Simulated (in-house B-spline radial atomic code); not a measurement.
**Hs¹⁰⁰⁺: a test of the spline order**

How far can the spline order be changed before the Hs¹⁰⁰⁺ run goes wrong?

Program: in-house B-spline radial atomic code version 1. Level of theory: Dirac-Hartree-Fock, average of configuration, Fermi nucleus, basis-set limit. These are calculated values, not measurements, unless marked.

**1. The system**

| Quantity | Value |
| --- | --- |
| element | hassium (Z = 108) |
| charge | +100 |
| electrons | 8 |
| configuration | [He] 2s2 2p4 |
| Hamiltonian | Dirac-Coulomb |
| nucleus | Fermi, rms radius 5.967 fm |

Outer shells as boxes (Hund's rule):

[He] 2s2 2p4
```
[He] core
2s [↑↓]
2p [↑↓][↑ ][↑ ]
```

The boxes draw the filling by Hund's rule, which heavy ions in jj coupling don't follow; these runs average over all states of the configuration.

A run counts as converged when the orbital gradient is under the tolerance times 108 hartree (or under the basis's noise floor) and the energy moved by less than 1e-8 hartree times the root of its size. Energy differences under 7e-05 hartree are noise.

Settings, as recorded:

```ini
Z = 108
electrons = 8.0
configuration = [He] 2s2 2p4
hamiltonian = dirac
method = hf
spin_polarised = False
nucleus = fermi
rms_radius = 5.966643181944908
mass_number = 269
atomic_mass = 269.133649
speed_of_light = 137.035999084
knot_spacing = 0.22
spline_order = 8
gauss_points = 12
box_radius = 0.6
max_iterations = 70
damping = 0.5
damped_steps = 3
diis_vectors = 10
tolerance = 1e-08
start = Thomas-Fermi
```

From the earlier run of the reference: total energy -23944.861589 hartree. Levels, eight at most:

```
orbital  occupation  energy (eV)  <r> (bohr)
  1s1/2           2    -187823.2     0.01049
  2s1/2           2     -47051.9     0.04238
  2p1/2     1.33333     -46372.9     0.03318
  2p3/2     2.66667     -37126.1     0.04517
```

**2. Spline order 3**

Settings: those of step 1 with these lines changed.

```diff
@@ -12,3 +12,3 @@
 knot_spacing = 0.22
-spline_order = 8
+spline_order = 3
 gauss_points = 12
```

Command:

```console
$ python run_scf.py task.json out
```

The settings of every run stand in task.json; they run in order.

From the run's result record (rounded, not every field):

```text
{
  "status": "converged",
  "scf [iteration, energy, orbital gradient]": [
    [1, -23926.1025298, 14.1],
    [2, -23944.4134028, 0.146],
    [3, -23944.4171696, 0.0716],
    [4, -23944.4180801, 0.0351],
    [5, -23944.4183703, 0.000692],
    [6, -23944.4183703, 2.71e-06],
    [7, -23944.4183703, 1.34e-08]
  ],
  "energy [hartree]": {"total": -23944.4183703, "kinetic": 36615.9567683, "nuclear": -61331.6890406, "coulomb": 948.888357609, "exact_exchange": -177.57445566},
  "orbitals [hartree, bohr; first row names the columns]": [
    ["name", "occ", "eps", "<r>"],
    ["1s1/2", 2.0, -6902.2953, 0.010494],
    ["2s1/2", 2.0, -1729.0413, 0.042384],
    ["2p1/2", 1.3333, -1704.1533, 0.033179],
    ["2p3/2", 2.6667, -1364.3351, 0.045174]
  ],
  "sum_r [bohr^k]": {"-1": 568.4548, "1": 0.2704584, "2": 0.0132457},
  "energy_minus_base [hartree]": 0.44321852
}
```

It took 0.24 s on 1 thread, shared host.

energy_minus_base is the energy less that of the reference run.

**3. Spline order 4**

Settings: those of step 2 with these lines changed.

```diff
@@ -12,3 +12,3 @@
 knot_spacing = 0.22
-spline_order = 3
+spline_order = 4
 gauss_points = 12
```

Results of the run:

```text
{
  "status": "converged",
  "scf [iteration, energy, orbital gradient]": [
    [1, -23926.5389207, 13.7],
    [2, -23944.8496663, 0.142],
    [3, -23944.8534327, 0.0695],
    [4, -23944.8543432, 0.0341],
    [5, -23944.8546333, 0.000681],
    [6, -23944.8546334, 2.58e-06],
    [7, -23944.8546334, 8.01e-09]
  ],
  "energy [hartree]": {"total": -23944.8546334, "kinetic": 36616.2233085, "nuclear": -61332.4194719, "coulomb": 948.921995557, "exact_exchange": -177.580465554},
  "orbitals [hartree, bohr; first row names the columns]": [
    ["name", "occ", "eps", "<r>"],
    ["1s1/2", 2.0, -6902.3753, 0.010493],
    ["2s1/2", 2.0, -1729.1234, 0.042381],
    ["2p1/2", 1.3333, -1704.1708, 0.033178],
    ["2p3/2", 2.6667, -1364.3579, 0.045172]
  ],
  "sum_r [bohr^k]": {"-1": 568.4615, "1": 0.2704438, "2": 0.013244},
  "energy_minus_base [hartree]": 0.00695547938
}
```

Wall time 0.24 s (1 thread, shared host).

**4. Spline order 5**

Settings: those of step 3 with these lines changed.

```diff
@@ -12,3 +12,3 @@
 knot_spacing = 0.22
-spline_order = 4
+spline_order = 5
 gauss_points = 12
```

Results of the run:

```text
{
  "status": "converged",
  "scf [iteration, energy, orbital gradient]": [
    [1, -23926.5456985, 14.2],
    [2, -23944.8565327, 0.146],
    [3, -23944.8602991, 0.0717],
    [4, -23944.8612095, 0.0352],
    [5, -23944.8614997, 0.000688],
    [6, -23944.8614998, 2.71e-06],
    [7, -23944.8614998, 9.59e-09]
  ],
  "energy [hartree]": {"total": -23944.8614998, "kinetic": 36616.2297051, "nuclear": -61332.4332956, "coulomb": 948.922679385, "exact_exchange": -177.580588651},
  "orbitals [hartree, bohr; first row names the columns]": [
    ["name", "occ", "eps", "<r>"],
    ["1s1/2", 2.0, -6902.3764, 0.010493],
    ["2s1/2", 2.0, -1729.1248, 0.042381],
    ["2p1/2", 1.3333, -1704.1711, 0.033178],
    ["2p3/2", 2.6667, -1364.3584, 0.045172]
  ],
  "sum_r [bohr^k]": {"-1": 568.4617, "1": 0.2704435, "2": 0.01324396},
  "energy_minus_base [hartree]": 8.90890879e-05
}
```

Run time: 0.26 s. Hardware: 1 thread, shared host.

**5. Spline order 6**

Settings: those of step 4 with these lines changed.

```diff
@@ -12,3 +12,3 @@
 knot_spacing = 0.22
-spline_order = 5
+spline_order = 6
 gauss_points = 12
```

Results of the run:

```text
{
  "status": "converged",
  "scf [iteration, energy, orbital gradient]": [
    [1, -23926.5458524, 14.2],
    [2, -23944.8566466, 0.147],
    [3, -23944.860413, 0.0721],
    [4, -23944.8613234, 0.0353],
    [5, -23944.8616136, 0.000693],
    [6, -23944.8616136, 2.72e-06],
    [7, -23944.8616136, 7.58e-09]
  ],
  "energy [hartree]": {"total": -23944.8616137, "kinetic": 36616.2293775, "nuclear": -61332.4330889, "coulomb": 948.922689235, "exact_exchange": -177.580591481},
  "orbitals [hartree, bohr; first row names the columns]": [
    ["name", "occ", "eps", "<r>"],
    ["1s1/2", 2.0, -6902.3764, 0.010493],
    ["2s1/2", 2.0, -1729.1248, 0.042381],
    ["2p1/2", 1.3333, -1704.1711, 0.033178],
    ["2p3/2", 2.6667, -1364.3584, 0.045172]
  ],
  "sum_r [bohr^k]": {"-1": 568.4617, "1": 0.2704435, "2": 0.01324396},
  "energy_minus_base [hartree]": -2.47855969e-05
}
```

Wall time 0.27 s (1 thread, shared host).

**6. Spline order 7**

Settings: those of step 5 with these lines changed.

```diff
@@ -12,3 +12,3 @@
 knot_spacing = 0.22
-spline_order = 6
+spline_order = 7
 gauss_points = 12
```

Results of the run:

```text
{
  "status": "converged",
  "scf [iteration, energy, orbital gradient]": [
    [1, -23926.5458422, 13.7],
    [2, -23944.8566301, 0.144],
    [3, -23944.8603966, 0.0707],
    [4, -23944.861307, 0.0346],
    [5, -23944.8615971, 0.000686],
    [6, -23944.8615972, 2.62e-06],
    [7, -23944.8615972, 1.03e-08]
  ],
  "energy [hartree]": {"total": -23944.8615972, "kinetic": 36616.2292136, "nuclear": -61332.432906, "coulomb": 948.922686397, "exact_exchange": -177.580591262},
  "orbitals [hartree, bohr; first row names the columns]": [
    ["name", "occ", "eps", "<r>"],
    ["1s1/2", 2.0, -6902.3764, 0.010493],
    ["2s1/2", 2.0, -1729.1248, 0.042381],
    ["2p1/2", 1.3333, -1704.1711, 0.033178],
    ["2p3/2", 2.6667, -1364.3583, 0.045172]
  ],
  "sum_r [bohr^k]": {"-1": 568.4617, "1": 0.2704435, "2": 0.01324396},
  "energy_minus_base [hartree]": -8.33310696e-06
}
```

Wall time 0.27 s (1 thread, shared host).

**7. Spline order 10**

Settings: those of step 6 with these lines changed.

```diff
@@ -12,3 +12,3 @@
 knot_spacing = 0.22
-spline_order = 7
+spline_order = 10
 gauss_points = 12
```

Results of the run:

```text
{
  "status": "converged",
  "scf [iteration, energy, orbital gradient]": [
    [1, -23926.5458045, 14.0],
    [2, -23944.8566167, 0.147],
    [3, -23944.8603832, 0.0719],
    [4, -23944.8612936, 0.0353],
    [5, -23944.8615838, 0.000697],
    [6, -23944.8615838, 2.7e-06],
    [7, -23944.8615838, 2.74e-08]
  ],
  "energy [hartree]": {"total": -23944.8615838, "kinetic": 36616.2291163, "nuclear": -61332.4327932, "coulomb": 948.922684138, "exact_exchange": -177.58059103},
  "orbitals [hartree, bohr; first row names the columns]": [
    ["name", "occ", "eps", "<r>"],
    ["1s1/2", 2.0, -6902.3764, 0.010493],
    ["2s1/2", 2.0, -1729.1248, 0.042381],
    ["2p1/2", 1.3333, -1704.1711, 0.033178],
    ["2p3/2", 2.6667, -1364.3583, 0.045172]
  ],
  "sum_r [bohr^k]": {"-1": 568.4617, "1": 0.2704435, "2": 0.01324396},
  "energy_minus_base [hartree]": 5.03714546e-06
}
```

It took 0.3 s on 1 thread, shared host.

**8. Results**

| run | outcome | iterations | energy less the reference (hartree) |
| --- | --- | --- | --- |
| reference | converged | 7 | 0 |
| spline order 3 | converged | 7 | +0.443 |
| spline order 4 | converged | 7 | +0.00696 |
| spline order 5 | converged | 7 | +8.91e-05 |
| spline order 6 | converged | 7 | below noise |
| spline order 7 | converged | 7 | below noise |
| spline order 10 | converged | 7 | below noise |

What this shows: Of 6 changed inputs, 3 gave the reference energy within 7e-05 hartree and 3 converged to another value. The worst converged miss is +0.443 hartree (spline order 3): splines of so low an order are too stiff.
